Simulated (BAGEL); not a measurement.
# C2H6Ge (SMILES C=[CH][GeH3]) at HF/3-21G (density fitting with qzvpp-jkfit)

Aim: the energy change on altering one bond length of C2H6Ge at HF/3-21G (density fitting with qzvpp-jkfit), from 2 runs. 

The results are computed with BAGEL 1.2.2.

5 further runs of the same task are left out: 5 that didn't finish. Runs told in other sessions of the task aren't counted.

## (1) Starting point

C2H6Ge: 9 atoms, total charge 0, spin state singlet. SMILES: `C=[CH][GeH3]`. Geometry: relaxed at PBE0-D4/def2-TZVP.

Bond lengths: C1–C2 1.327 Å, C2–Ge3 1.938 Å, C1–H4 1.086 Å, C1–H5 1.087 Å, C2–H6 1.088 Å, Ge3–H7 1.539 Å, Ge3–H8 1.538 Å, Ge3–H9 1.539 Å. Some angles: C1–C2–Ge3 123.1°, C1–C2–H6 118.8°, Ge3–C2–H6 118.1°, C2–C1–H4 122.0°, C2–C1–H5 121.9°, C2–Ge3–H7 110.6°, C2–Ge3–H8 108.6°, C2–Ge3–H9 110.6°, H4–C1–H5 116.1°, H7–Ge3–H8 109.5°.

## (2) A single-point energy at HF/3-21G (density fitting with qzvpp-jkfit)

input.json reads:

```json
{ "bagel": [

{
  "title": "molecule",
  "basis": "3-21g",
  "df_basis": "qzvpp-jkfit",
  "angstrom": true,
  "geometry": [
    { "atom": "C", "xyz": [   -0.771400,    0.825400,   -1.091100 ] },
    { "atom": "C", "xyz": [    0.063900,    0.755000,   -0.061900 ] },
    { "atom": "Ge", "xyz": [    0.543400,   -0.913900,    0.798700 ] },
    { "atom": "H", "xyz": [   -1.239200,   -0.059100,   -1.514400 ] },
    { "atom": "H", "xyz": [   -1.027000,    1.772100,   -1.559600 ] },
    { "atom": "H", "xyz": [    0.503100,    1.673900,    0.320600 ] },
    { "atom": "H", "xyz": [    2.061800,   -1.150800,    0.712600 ] },
    { "atom": "H", "xyz": [   -0.196900,   -2.060900,    0.091100 ] },
    { "atom": "H", "xyz": [    0.150900,   -0.888300,    2.286800 ] }
  ]
},
{ "title": "hf" },
{ "title": "print", "file": "orbitals.molden", "orbitals": true }

]}
```

Command:

```
$ BAGEL_NUM_THREADS=1 BAGEL input.json > input.out
```

What it wrote:

```text
* using 1 threads per process

  ===============================================================
  ===============================================================

  *** Geometry ***

  { "atom" : "C", "xyz" : [     -1.457735,      1.559780,     -2.061880 ] },
  { "atom" : "C", "xyz" : [      0.120753,      1.426743,     -0.116974 ] },
  { "atom" : "Ge", "xyz" : [      1.026877,     -1.727021,      1.509324 ] },
  { "atom" : "H", "xyz" : [     -2.341749,     -0.111683,     -2.861801 ] },
  { "atom" : "H", "xyz" : [     -1.940749,      3.348784,     -2.947217 ] },
  { "atom" : "H", "xyz" : [      0.950721,      3.163213,      0.605846 ] },
  { "atom" : "H", "xyz" : [      3.896237,     -2.174697,      1.346619 ] },
  { "atom" : "H", "xyz" : [     -0.372087,     -3.894537,      0.172154 ] },
  { "atom" : "H", "xyz" : [      0.285160,     -1.678644,      4.321426 ] },

  Number of auxiliary basis functions:      524

  Since a DF basis is specified, we compute 2- and 3-index integrals:
    o Being stored without compression. Storage requirement is 0.011 GB

  Number of basis functions:       52
  Number of electrons      :       50

    * METHOD: MOLECULE                             0.18

  *** RHF ***

  === Nuclear Repulsion ===
   173.1679855131

      * DIIS with orbital gradients will be used.

  === RHF iteration (3-21g) ===
      0      -2144.03990562          0.01355178           0.04
      1      -2144.08729743          0.00379125           0.04
      2      -2144.09165905          0.00123870           0.04
      3      -2144.09208174          0.00009334           0.04
      4      -2144.09208555          0.00005262           0.04
      5      -2144.09208624          0.00000960           0.04
      6      -2144.09208630          0.00000404           0.04
      7      -2144.09208632          0.00000091           0.04
      8      -2144.09208632          0.00000017           0.04
      9      -2144.09208632          0.00000005           0.04
     10      -2144.09208632          0.00000001           0.04
     11      -2144.09208632          0.00000000           0.04
    * SCF iteration converged.

    * Permanent dipole moment:
           (    0.095460,    -0.204228,     0.150113) a.u.

    * METHOD: HF                                   0.62

    * METHOD: PRINT                                0.01

  ===============================================================
```

Wall time 0.95 s (1 thread of Arm Neoverse V2, shared host).

## (3) The distorted shape at the same level

input.json reads:

```json
{ "bagel" : [

{
  "title" : "molecule",
  "basis" : "3-21g",
  "df_basis" : "qzvpp-jkfit",
  "angstrom" : true,
  "geometry" : [
    { "atom" : "C", "xyz" : [   -1.122774,    0.090250,   -1.397113 ] },
    { "atom" : "C", "xyz" : [   -0.287474,    0.019850,   -0.367913 ] },
    { "atom" : "Ge", "xyz" : [    0.192026,   -1.649050,    0.492687 ] },
    { "atom" : "H", "xyz" : [   -1.590574,   -0.794250,   -1.820413 ] },
    { "atom" : "H", "xyz" : [   -1.378374,    1.036950,   -1.865613 ] },
    { "atom" : "H", "xyz" : [    0.503100,    1.673900,    0.320600 ] },
    { "atom" : "H", "xyz" : [    1.710426,   -1.885950,    0.406587 ] },
    { "atom" : "H", "xyz" : [   -0.548274,   -2.796050,   -0.214913 ] },
    { "atom" : "H", "xyz" : [   -0.200474,   -1.623450,    1.980787 ] }
  ]
},
{
  "title" : "hf"
},
{
  "title" : "print",
  "file" : "orbitals.molden",
  "orbitals" : true
}

]}
```

Command:

```
$ BAGEL_NUM_THREADS=1 BAGEL input.json > input.out
```

What it wrote:

```text
* using 1 threads per process

  ===============================================================
  ===============================================================

  *** Geometry ***

  { "atom" : "C", "xyz" : [     -2.121735,      0.170548,     -2.640161 ] },
  { "atom" : "C", "xyz" : [     -0.543247,      0.037511,     -0.695255 ] },
  { "atom" : "Ge", "xyz" : [      0.362877,     -3.116253,      0.931043 ] },
  { "atom" : "H", "xyz" : [     -3.005749,     -1.500915,     -3.440082 ] },
  { "atom" : "H", "xyz" : [     -2.604749,      1.959552,     -3.525498 ] },
  { "atom" : "H", "xyz" : [      0.950721,      3.163213,      0.605846 ] },
  { "atom" : "H", "xyz" : [      3.232237,     -3.563929,      0.768338 ] },
  { "atom" : "H", "xyz" : [     -1.036088,     -5.283769,     -0.406127 ] },
  { "atom" : "H", "xyz" : [     -0.378841,     -3.067876,      3.743145 ] },

  Number of auxiliary basis functions:      524

  Since a DF basis is specified, we compute 2- and 3-index integrals:
    o Being stored without compression. Storage requirement is 0.011 GB

  Number of basis functions:       52
  Number of electrons      :       50

    * METHOD: MOLECULE                             0.18

  *** RHF ***

  === Nuclear Repulsion ===
   169.9509636301

      * DIIS with orbital gradients will be used.

  === RHF iteration (3-21g) ===
      0      -2143.88820636          0.01325192           0.04
      1      -2143.93761718          0.00446826           0.04
      2      -2143.94361008          0.00163997           0.04
      3      -2143.94452426          0.00028432           0.04
      4      -2143.94456237          0.00017957           0.04
      5      -2143.94457340          0.00004011           0.04
      6      -2143.94457464          0.00001279           0.04
      7      -2143.94457476          0.00000273           0.04
      8      -2143.94457477          0.00000068           0.04
      9      -2143.94457477          0.00000027           0.04
     10      -2143.94457477          0.00000009           0.05
     11      -2143.94457477          0.00000003           0.04
     12      -2143.94457477          0.00000001           0.04
    * SCF iteration converged.

    * Permanent dipole moment:
           (    0.287902,     0.257285,     0.307975) a.u.

    * METHOD: HF                                   0.64

    * METHOD: PRINT                                0.01

  ===============================================================
```

It took 0.97 s on 1 thread of Arm Neoverse V2, shared host.

## (4) Outcome

At HF/3-21G (density fitting with qzvpp-jkfit):

| quantity | value |
| --- | --- |
| first shape: total energy | -2144.09209 Eh |
| first shape: dipole moment | 0.69 D |
| first shape: HOMO energy | -10.31 eV |
| first shape: LUMO energy | 4.09 eV |
| first shape: HOMO–LUMO gap | 14.39 eV |
| distorted shape: total energy | -2143.94457 Eh |
| distorted shape: dipole moment | 1.26 D |
| distorted shape: HOMO energy | -9.81 eV |
| distorted shape: LUMO energy | 2.24 eV |
| distorted shape: HOMO–LUMO gap | 12.05 eV |
| energy change with the C2–H6 bond stretched from 1.088 to 1.958 Å | 4.014 eV |

**Reading.** With the C2–H6 bond stretched from 1.088 to 1.958 Å the energy rises by 4.01 eV (93 kcal/mol). The first shape isn't relaxed at this level, so the change isn't measured from a minimum. A restricted reference can't describe the breaking bond well at this length.
